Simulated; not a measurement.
# ZrSi3O8: the cell at several levels of theory, part 2 of 3

The system is ZrSi3O8 in the tetragonal host structure, a generated structure that needn't be the ground state.

Plane waves. Earlier steps stand in the parts before.

## (3) r2SCAN: cell and atoms

Start: the result of step 2.

input.yaml

```yaml
crystal:
  lattice:
    - [3.5524316289, 0.0, 0.0]
    - [0.0, 5.7719802376, 0.0]
    - [0.0, 0.0, 6.3562958369]
  atoms:
    - { symbol: Si, position: [0.5, 0.2530027724, 0.5758626552] }
    - { symbol: Zr, position: [0.0, 0.0, -0.0493609041] }
    - { symbol: O, position: [0.5, 0.0, 0.4292899551] }
    - { symbol: O, position: [0.0, 0.2928911198, 0.0861155893] }
    - { symbol: O, position: [0.0, 0.2679109011, 0.6666403365] }
    - { symbol: O, position: [0.5, 0.0, 0.7982246926] }
    - { symbol: Si, position: [0.5, 0.7469972276, 0.5758626552] }
    - { symbol: Si, position: [0.0, 0.5, -0.0957502369] }
    - { symbol: O, position: [0.5, 0.5, 0.4354152892] }
    - { symbol: O, position: [0.0, 0.7071088802, 0.0861155893] }
    - { symbol: O, position: [0.0, 0.7320890989, 0.6666403365] }
    - { symbol: O, position: [0.5, 0.5, 0.824944042] }
kpoints:
  mp_grid: { grid: [6, 4, 4] }
hamiltonian:
  xc: r2scan
scf:
  occupations: { method: fermi_dirac, width: 0.02 }
relax:
  f_tol: 0.005
  cell: {}
```

The log of the run:

```text
Engine: dft, x86_64-unknown-linux-gnu
Pseudopotentials: kind: paw
Pseudopotential: Si, paw, valence charge 4, recommended cutoff 500 eV (meta_gga), Si.paw
Pseudopotential: Zr, paw, valence charge 12, recommended cutoff 500 eV (meta_gga), Zr.paw
Pseudopotential: O, paw, valence charge 6, recommended cutoff 500 eV (meta_gga), O.paw
Functional definition: r2SCAN
  parameter k0 = 0.174
  parameter k1 = 0.065
  parameter a1 = 4.9479
  exchange = r2scan_x(k0 = k0, k1 = k1, a1 = a1)
  correlation = r2scan_c
Crystal: 12 atoms, lattice volume = 130.333 Å³
Basis set: ecut = 500 eV, 3319 PW (Γ), exchange–correlation on 108×180×192 points (64 copies of the dense FFT grid, shifted against one another)
Bands: 48, of which v1, the nominal top of the filled ones, is band 36 counted from 1 (35 counted from 0)
Symmetry: 4 space group operations
Space group: Pmm2 (ITA 25), of the structure as read, at distance tolerance 5.1e-5 Å
k-points: 36 of 96 (time reversal used)
Non-local potential: Si, projectors of the file, l = 0: 2, l = 1: 2, l = 2: 2
Non-local potential: Zr, projectors of the file, l = 0: 3, l = 1: 2, l = 2: 2, l = 3: 2
Non-local potential: O, projectors of the file, l = 0: 2, l = 1: 2, l = 2: 1
PAW form: soft (Blöchl's): semilocal exchange-correlation on the pseudo side does not see the compensation charge
PAW frozen core: Si, regenerated for the run's functional (the file was generated under x = pbe(κ = 0.804, μ = 0.2195149727645171), c = pbe(β = 0.06672455060314922))
PAW frozen core: Zr, regenerated for the run's functional (the file was generated under x = pbe(κ = 0.804, μ = 0.2195149727645171), c = pbe(β = 0.06672455060314922))
PAW frozen core: O, regenerated for the run's functional (the file was generated under x = pbe(κ = 0.804, μ = 0.2195149727645171), c = pbe(β = 0.06672455060314922))
PAW one-centre angular grid: Si, 302 points (default); XC on 160 Gauss nodes
PAW one-centre angular grid: Zr, 590 points (default); XC on 160 Gauss nodes
PAW one-centre angular grid: O, 302 points (default); XC on 160 Gauss nodes
Initial density: superposition of atomic densities (neutral atoms: chi_scale 0, normalization atom), corrected by the library's trained network
Initial wavefunctions: pseudopotential atomic-orbital guess
Functional: x = r2scan, c = r2scan; τ floored in thin density (d = 2e-4 eV/Å³)
SCF iter   1: F=—  HF=-10672.168993 eV  |F-HF|=—  |Δ(HF+E_count)|=         —  Δρ=1.20e-2  dr2=2.32e-1  dr2_τ=8.49e-1  ethr=1.77e-3  ⟨swp⟩=8.0  Hψ=8643  notcnv=0  defer=28
preconditioner: auto → Resta (q_TF=auto, 2.471 Å⁻¹)  ε∞=3.5  [insulator: Δε(μ)=4.646 eV  Ē_g=17.334 eV  σ=0.020 eV  W_gap=1.00  n_scr=38 (ndim 8)  ℏωp=27.2 eV  f_vac=0.067  D(μ)=0.00/eV (n_scr^D=0)  ε∞_Penn≈3.5]
SCF iter   2: F=—  HF=-10672.567780 eV  |F-HF|=—  |Δ(HF+E_count)|=   3.99e-1  Δρ=6.89e-3  dr2=4.34e-2  dr2_τ=6.18e-3  ethr=3.22e-4  ⟨swp⟩=3.0  Hψ=3569  notcnv=0  defer=153
SCF iter   3: F=—  HF=-10672.565641 eV  |F-HF|=—  |Δ(HF+E_count)|=   2.14e-3  Δρ=2.67e-3  dr2=8.28e-3  dr2_τ=9.90e-4  ethr=6.03e-5  ⟨swp⟩=2.5  Hψ=2769  notcnv=0  defer=45
automatic band count: iteration 3 solves 45 bands in place of 48: the levels show a gap, and the empty bands left out lie too high to hold charge; the band table lists the bands solved (type scf.n_extra_bands for more)
SCF iter   4: F=—  HF=-10672.564865 eV  |F-HF|=—  |Δ(HF+E_count)|=   7.77e-4  Δρ=7.13e-4  dr2=4.81e-4  dr2_τ=1.24e-4  ethr=1.15e-5  ⟨swp⟩=2.2  Hψ=2780  notcnv=0  defer=45
SCF iter   5: F=—  HF=-10672.564882 eV  |F-HF|=—  |Δ(HF+E_count)|=   1.76e-5  Δρ=2.27e-4  dr2=4.85e-5  dr2_τ=4.49e-6  ethr=6.68e-7  ⟨swp⟩=2.0  Hψ=2610  notcnv=0  defer=45
SCF iter   6: F=—  HF=-10672.564942 eV  |F-HF|=—  |Δ(HF+E_count)|=   6.00e-5  Δρ=8.83e-5  dr2=8.25e-6  dr2_τ=1.17e-6  ethr=6.73e-8  ⟨swp⟩=2.0  Hψ=2549  notcnv=0  defer=45
SCF iter   7: F=—  HF=-10672.564941 eV  |F-HF|=—  |Δ(HF+E_count)|=   7.89e-7  Δρ=2.40e-5  dr2=7.20e-7  dr2_τ=8.31e-8  ethr=1.15e-8  ⟨swp⟩=2.0  Hψ=2649  notcnv=0  defer=45
SCF iter   8: F=-10672.564942 eV  HF=-10672.564942 eV  |F-HF|=2.66e-8  |Δ(HF+E_count)|=   2.11e-7  Δρ=8.26e-6  dr2=8.54e-8  dr2_τ=7.13e-9  ethr=1.39e-10  ⟨swp⟩=5.0  Hψ=6514  notcnv=0
SCF 1 converged in 8 iterations: F = -10672.564942 eV  dr2 = 8.54e-8
relax step   1: F+E_penalty+E_count = -10672.56494150 eV  Δ(F+E_penalty+E_count) = +0.000e0 eV  max|allowed force component| = 5.217e-1 eV/Å  Δτ_max = 0.0000 Å  P = -6.145 GPa  Ω = 130.333 Å³  (8 SCF iters, dr2 threshold 1.00e-7 eV, accepted)
[... from here on, the SCF cycles and remarks between the steps are left out ...]
relax step   2: F+E_penalty+E_count = -10672.68837764 eV  Δ(F+E_penalty+E_count) = -1.234e-1 eV  max|allowed force component| = 4.689e-1 eV/Å  Δτ_max = 0.0975 Å  P = -2.246 GPa  Ω = 122.603 Å³  energy of the carried Pulay correction = +4.290e-3 eV  (7 SCF iters, dr2 threshold 1.20e-6 eV, accepted)
relax step   3: F+E_penalty+E_count = -10672.73188561 eV  Δ(F+E_penalty+E_count) = -4.351e-2 eV  max|allowed force component| = 5.638e-1 eV/Å  Δτ_max = 0.0979 Å  P = +2.459 GPa  Ω = 115.567 Å³  energy of the carried Pulay correction = +8.430e-3 eV  (7 SCF iters, dr2 threshold 1.20e-6 eV, accepted)
relax step   4: F+E_penalty+E_count = -10672.74660769 eV  Δ(F+E_penalty+E_count) = -1.472e-2 eV  max|allowed force component| = 2.526e-1 eV/Å  Δτ_max = 0.0522 Å  P = +0.978 GPa  Ω = 118.093 Å³  energy of the carried Pulay correction = +6.917e-3 eV  (6 SCF iters, dr2 threshold 1.20e-6 eV, accepted)
relax step   5: F+E_penalty+E_count = -10672.75314469 eV  Δ(F+E_penalty+E_count) = -6.537e-3 eV  max|allowed force component| = 3.963e-1 eV/Å  Δτ_max = 0.0747 Å  P = -1.027 GPa  Ω = 116.681 Å³  energy of the carried Pulay correction = +7.759e-3 eV  (7 SCF iters, dr2 threshold 1.20e-6 eV, accepted)
relax step   6: F+E_penalty+E_count = -10672.76296389 eV  Δ(F+E_penalty+E_count) = -9.819e-3 eV  max|allowed force component| = 2.129e-1 eV/Å  Δτ_max = 0.0089 Å  P = +0.073 GPa  Ω = 116.176 Å³  energy of the carried Pulay correction = +8.062e-3 eV  (6 SCF iters, dr2 threshold 1.20e-6 eV, accepted)
relax step   7: F+E_penalty+E_count = -10672.76454627 eV  Δ(F+E_penalty+E_count) = -1.582e-3 eV  max|allowed force component| = 1.415e-1 eV/Å  Δτ_max = 0.0057 Å  P = +0.287 GPa  Ω = 115.930 Å³  energy of the carried Pulay correction = +8.210e-3 eV  (4 SCF iters, dr2 threshold 1.20e-6 eV, accepted)
relax step   8: F+E_penalty+E_count = -10672.76601961 eV  Δ(F+E_penalty+E_count) = -1.473e-3 eV  max|allowed force component| = 1.144e-1 eV/Å  Δτ_max = 0.0221 Å  P = +0.023 GPa  Ω = 115.939 Å³  energy of the carried Pulay correction = +8.205e-3 eV  (5 SCF iters, dr2 threshold 1.20e-6 eV, accepted)
relax step   9: F+E_penalty+E_count = -10672.76643758 eV  Δ(F+E_penalty+E_count) = -4.180e-4 eV  max|allowed force component| = 5.143e-2 eV/Å  Δτ_max = 0.0049 Å  P = -0.128 GPa  Ω = 115.860 Å³  energy of the carried Pulay correction = +8.253e-3 eV  (5 SCF iters, dr2 threshold 8.18e-7 eV, accepted)
relax step  10: F+E_penalty+E_count = -10672.76665837 eV  Δ(F+E_penalty+E_count) = -2.208e-4 eV  max|allowed force component| = 1.671e-2 eV/Å  Δτ_max = 0.0017 Å  P = +0.031 GPa  Ω = 115.815 Å³  energy of the carried Pulay correction = +8.280e-3 eV  (4 SCF iters, dr2 threshold 3.30e-7 eV, accepted)
relax step  11: F+E_penalty+E_count = -10672.76665769 eV  Δ(F+E_penalty+E_count) = +6.750e-7 eV  max|allowed force component| = 7.143e-3 eV/Å  Δτ_max = 0.0011 Å  P = +0.000 GPa  Ω = 115.842 Å³  energy of the carried Pulay correction = +8.264e-3 eV  (5 SCF iters, dr2 threshold 1.74e-8 eV, accepted)
relax step  12: F+E_penalty+E_count = -10672.76665674 eV  Δ(F+E_penalty+E_count) = +9.583e-7 eV  max|allowed force component| = 4.310e-3 eV/Å  Δτ_max = 0.0002 Å  P = -0.005 GPa  Ω = 115.850 Å³  energy of the carried Pulay correction = +8.259e-3 eV  (5 SCF iters, dr2 threshold 3.19e-9 eV, accepted)
relax step  13: F+E_penalty+E_count = -10672.75585082 eV  Δ(F+E_penalty+E_count) = +1.081e-2 eV  max|allowed force component| = 5.761e-3 eV/Å  Δτ_max = 0.0000 Å  P = +0.046 GPa  Ω = 115.850 Å³  stress off target by 5.53e-2 GPa  SCF on the basis re-selected at this cell (its energy is not comparable with the rows above)  (7 SCF iters)
relax step  14: F+E_penalty+E_count = -10672.75581801 eV  Δ(F+E_penalty+E_count) = +3.281e-5 eV  max|allowed force component| = 2.648e-3 eV/Å  Δτ_max = 0.0008 Å  P = -0.020 GPa  Ω = 115.913 Å³  energy of the carried Pulay correction = -3.983e-5 eV  (5 SCF iters, dr2 threshold 7.66e-9 eV, accepted)
relax step  15: F+E_penalty+E_count = -10672.75583607 eV  Δ(F+E_penalty+E_count) = -1.807e-5 eV  max|allowed force component| = 2.615e-3 eV/Å  Δτ_max = 0.0000 Å  P = -0.020 GPa  Ω = 115.913 Å³  stress off target by 2.73e-2 GPa  SCF on the basis re-selected at this cell (its energy is not comparable with the rows above)  (5 SCF iters)
basis re-selected at this cell: Δ(F+E_penalty+E_count) = -1.807e-5 eV, ΔP = -0.000 GPa vs the last step (what re-selecting the basis moved, of the pressure what is left beyond the Pulay correction that the steps carried, after the strain that the cell walked since its last selection, with what the two solves' SCF thresholds leave and, on support functions, any second-order correction that the steps lacked; it is no measure of the basis error at this ecutwfc). This SCF's stress stands 2.73e-2 GPa from its target on what of the cell is left free (relax.cell.stress_tol is 5.00e-2 GPa) and its largest allowed force component is 2.61e-3 eV/Å (relax.f_tol is 5.00e-3 eV/Å): within both
SCF converged after 5 iterations
Free energy (F): -10672.755836 eV
Harris-Foulkes:  -10672.755836 eV  (|F-HF|=2.00e-11)
Internal energy: -10672.755836 eV  (E = F + TS)
E sigma→0 (E₀):  -10672.755836 eV
Fermi energy:    10.502633 eV
--- Per-component energies (eV) ---
  E_band       = -138.843974
  E_kinetic    = 1909.953047
  E_local      = -3586.099572  (includes V_loc(G=0)·N_el)
  E_nonlocal   = 517.504343
  E_hartree    = 1278.355834
  E_xc         = -908.146384
  E_vxc        = -1223.687046  (∫ρ·V_xc dr)
  E_paw        = -5812.219885  (= ΣΔE_a)
  E_vpaw       = -388.010014  (= ΣTr[D̂ρ^β])
  E_aug_tail   = 0.008390  (compensation charges beyond the density's cutoff)
  E_vtau       = 74.775171  (kinetic-family band-sum trace: ∫τ·v_τ [+ j·A + Jᵃ·Aᵃ] dr)
  E_ewald      = -4071.462041
  E_core_change = -0.649568  (= ΣΔE_core)
  E_smearing   = -0.000000  (= −TS)
  E_closure    = -0.000000  (closes the sum)
  Σ components = -10672.755836   (vs F -10672.755836, Δ=0.00e0)
--- Forces (eV/Å), atoms counted from 1 ---
  atom   1  Si     0.00000000     0.00008092     0.00098077
  atom   2  Zr     0.00000000     0.00000000    -0.00261622
  atom   3  O      0.00000000     0.00000000     0.00249122
  atom   4  O      0.00000000    -0.00174311     0.00036345
  atom   5  O      0.00000000    -0.00043062    -0.00062414
  atom   6  O      0.00000000     0.00000000     0.00067744
  atom   7  Si     0.00000000    -0.00008092     0.00098077
  atom   8  Si     0.00000000     0.00000000     0.00024605
  atom   9  O      0.00000000     0.00000000    -0.00115170
  atom  10  O     -0.00000000     0.00174311     0.00036345
  atom  11  O      0.00000000     0.00043062    -0.00062414
  atom  12  O      0.00000000     0.00000000    -0.00110215
  max |Σ_I F_I| component: 1.52e-5 eV/Å
--- Stress (GPa, compression-positive) ---
       -0.021683       0.000000       0.000000
        0.000000      -0.027281       0.000000
        0.000000       0.000000      -0.010345
  P = ⅓ Tr σ = -0.0198 GPa (-0.198 kbar)
--- Band table (eV; the first three rows and the last of 36) ---
  k-point 0: bands = ["-40.3625", "-18.4975", "-18.1922", "-17.8163", "-13.4723", "-11.5913", "-11.3578", "-10.6486", "-10.3177", "-9.9815", "-9.7928", "-8.5019", "0.4153", "0.5729", "1.4615", "1.9725", "2.4502", "2.5383", "2.8618", "2.9233", "3.3922", "3.7341", "4.6693", "4.7033", "5.3465", "5.3864", "5.8142", "6.2530", "6.3011", "6.6319", "6.7429", "7.0536", "7.4909", "7.7448", "7.9719", "8.1765", "12.7055", "13.5866", "14.4719", "14.8336", "15.1797", "15.8938", "16.6469", "17.1737", "17.6508", "19.1777", "19.3473", "19.5716"]
[... 3 lines left out ...]
--- Relaxed structure (13 steps of the walk, 13 accepted, 2 SCFs on fresh bases) ---
  F+E_penalty+E_count = -10672.75583607 eV   max|allowed force component| = 2.615e-3 eV/Å   (the final SCF, on the basis selected at the relaxed cell)
  cell:  # Å, volume = 115.9125 Å³
    - [3.469702598507063, 0.0, 0.0]
    - [0.0, 5.813663570209027, 0.0]
    - [0.0, 0.0, 5.746299675506255]
  atoms:
    - { symbol: Si, position: [0.5, 0.2525721344932436, 0.5581193513812723] }
    - { symbol: Zr, position: [1.7859695852338547e-35, 6.828725126628126e-20, -0.02200027166687849] }
    - { symbol: O, position: [0.5, 6.828725126628126e-20, 0.39064651642688664] }
    - { symbol: O, position: [-8.972202936095768e-35, 0.29458948406783314, 0.11617573718781322] }
    - { symbol: O, position: [1.7859695852338547e-35, 0.2656605233968779, 0.6569447009908747] }
    - { symbol: O, position: [0.5, 6.828725126628126e-20, 0.7963879297783517] }
    - { symbol: Si, position: [0.5, 0.7474278655067562, 0.5581193513812723] }
    - { symbol: Si, position: [1.7859695852338547e-35, 0.49999999999999994, -0.07889838379653663] }
    - { symbol: O, position: [0.5, 0.49999999999999994, 0.41436125602694174] }
    - { symbol: O, position: [-8.887492916242781e-35, 0.7054105159321666, 0.11617573718781322] }
    - { symbol: O, position: [1.7859695852338547e-35, 0.7343394766031219, 0.6569447009908747] }
    - { symbol: O, position: [0.5, 0.49999999999999994, 0.837023374011314] }
```

Wall time 1.9 min (1 × NVIDIA H100 80GB HBM3 with 2 threads of AMD EPYC 7R13 (Zen 3), shared host); peak host memory 1.3 GiB.

The path of the relaxation:

```
step  energy change (meV/atom)  largest force (eV/Å)  pressure (GPa)  volume (Å³/atom)
   1                       0.0                0.5217           -6.14            10.861
   2                     -10.3                0.4689           -2.25            10.217
   3                     -13.9                0.5638            2.46             9.631
   4                     -15.1                0.2526            0.98             9.841
   5                     -15.7                0.3963           -1.03             9.723
   6                     -16.5                0.2129            0.07             9.681
   7                     -16.6                0.1415            0.29             9.661
   8                     -16.8                0.1144            0.02             9.662
   9                     -16.8                0.0514           -0.13             9.655
  10                     -16.8                0.0167            0.03             9.651
  11                     -16.8                0.0071            0.00             9.653
  12                     -16.8                0.0043            0.00             9.654
  13                     -15.9                0.0058            0.05             9.654
  14                     -15.9                0.0026           -0.02             9.659
  15                     -15.9                0.0026           -0.02             9.659
```

Step 13 solves the same cell on a plane-wave basis chosen anew, so the energy can jump there without a move.

The table lists every geometry solved, with passes on a fresh basis, whose energies don't compare exactly with the rows above.

Edges and angles are those of the input's own cell, so that the axes keep their names.

|  | before | after | change |
| --- | --- | --- | --- |
| a (Å) | 3.552 | 3.470 | -2.33 % |
| b (Å) | 5.772 | 5.814 | +0.72 % |
| c (Å) | 6.356 | 5.746 | -9.60 % |
| α (°) | 90.000 | 90.000 | +0.00 % |
| β (°) | 90.000 | 90.000 | +0.00 % |
| γ (°) | 90.000 | 90.000 | +0.00 % |
| volume (Å³/atom) | 10.861 | 9.659 | -11.06 % |
| shortest distance (Å) | 1.663 | 1.638 | -1.51 % |
| space group | Pmm2 | Pmm2 | same |

(Part 2 of 3 ends here.)
